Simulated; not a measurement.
# GaP2H (singlet): wave-function methods side by side at distance P2–P3 = 2.157 Å, cc-pVDZ

The task here is to estimate one member of a computed series from the others.

Method: cc-pVDZ, core rule «outside noble gas», up to 24 orbitals frozen; program: unnamed code, Gaussian basis.

Plan: UHF; CCSD(T) on RHF; CCSD(T) on UHF; BCCD(T) on RHF; CISD; CCSDT(Q) on RHF; CCSDT(Q) on UHF; CASSCF and MRCISD+Q, 2 electrons in 2 orbitals; CASSCF and NEVPT2, 2 electrons in 2 orbitals.

37 further runs of the same task are left out: 2 for a mislabelled method, 2 for a known fault of the program, 26 that didn't finish, 7 set aside as unsound or not needed.

### What is computed

The geometry derives from a PBE0/def2-TZVP stationary point (not a proven minimum). One bond is set to the value named and the two fragments are kept rigid. No spin-orbit coupling is included. The filled d shell of Ga may be among the frozen orbitals whatever the setting's name suggests; the logs give the count.

4 atoms, charge 0, spin multiplicity 1.

Atoms are counted from 1 here; the program's logs count them from 0.

Bond lengths: Ga1–P2 2.452 Å, P2–P3 2.157 Å, P2–H4 1.608 Å. Angles: Ga1–P2–P3 168.7°, Ga1–P2–H4 53.9°, P3–P2–H4 114.8°.

The first run:

in.yaml reads:

```yaml
crystal:
  periodic: [false, false, false]
  atoms:
    - {symbol: Ga, position_ang: [-0.000007, -0.270214, 2.156928]}
    - {symbol: P, position_ang: [0.000002, -0.453087, -0.287998]}
    - {symbol: P, position_ang: [-0.000011, -0.189413, -2.428821]}
    - {symbol: H, position_ang: [0.000015, 0.912714, 0.559891]}
basis:
  gaussian: {orbitals: cc-pVDZ}
magnetization: {spin_polarized: true, initial_magnetization: 0}
hamiltonian: {xc: hf}
output: {orbitals: {seedname: orbitals}}
```

On the command line:

```console
$ dft run in.yaml --threads 1 --pin off --events-out ev --progress --plain --max-ram 2393MiB
```

Among the steps run: UHF; CCSD(T) on RHF; CCSD(T) on UHF; BCCD(T) on RHF; CISD; CCSDT(Q) on RHF; CCSDT(Q) on UHF; CASSCF and MRCISD+Q, 2 electrons in 2 orbitals; CASSCF and NEVPT2, 2 electrons in 2 orbitals.

One table of the session follows, with a row left open; its other results are not shown here.

| method | from RCCSDT(Q) (kJ/mol) |
| --- | --- |
| RHF | +906.6 |
| UHF | ? |
| RMP2 | +172.8 |
| UMP2 | +192.2 |
| RCCSD | +63.3 |
| UCCSD | +63.1 |
| RCCSD(T) | +12.2 |
| UCCSD(T) | +16.1 |
| BCCD(T) | +12.1 |
| RCCSDT | +7.5 |
| UCCSDT | +7.9 |
| RCCSDT(Q) | 0 |
| UCCSDT(Q) | -1.3 |
| CASSCF pair | +858.1 |
| NEVPT2 pair | +152.8 |
| MRCISD pair | +159.4 |
| MRCISD+Q pair | +38.3 |

Estimate the missing values for UHF.

The run gave: from RCCSDT(Q) (kJ/mol): +858.9. In the column «from RCCSDT(Q) (kJ/mol)» it lies between CASSCF pair (+858.1) and RHF (+906.6).

Among the levels timed on like hardware and quicker than the yardstick, those that no quicker one beats, quickest first: RCCSD(T) (5.5 s, +12.2 kJ/mol); BCCD(T) (6 s, +12.1 kJ/mol).

Not comparable, so not listed: CISD (they don't share determinant, frozen orbitals or solution with the rows shown, or repeat one).

To keep in mind: The determinant is far from a pure spin state, so its energy mixes those of several spin states (harmless only where they are near-degenerate, as at dissociation). Warnings: restricted reference is unstable; spin contamination; large T1 diagnostic. Restricted and unrestricted rows rest on different reference determinants; where their highest levels disagree by more than a few hundredths of an eV, they describe different states and don't form one ladder.

Run times: 9 timed runs behind this (inputs of 4 atoms) took 4 s to 4.7 min of wall time each (median 11 s), on one thread of Arm Neoverse V2. Of these: BCCD(T)/cc-pVDZ, 6 s; CCSD(T)/cc-pVDZ (2 runs), 5.5 to 37 s each; CCSDT(Q)/cc-pVDZ (2 runs), 49 s to 4.7 min each. The times give a sense of scale, and aren't a controlled comparison. The hosts were shared with other jobs. The program was a development build.
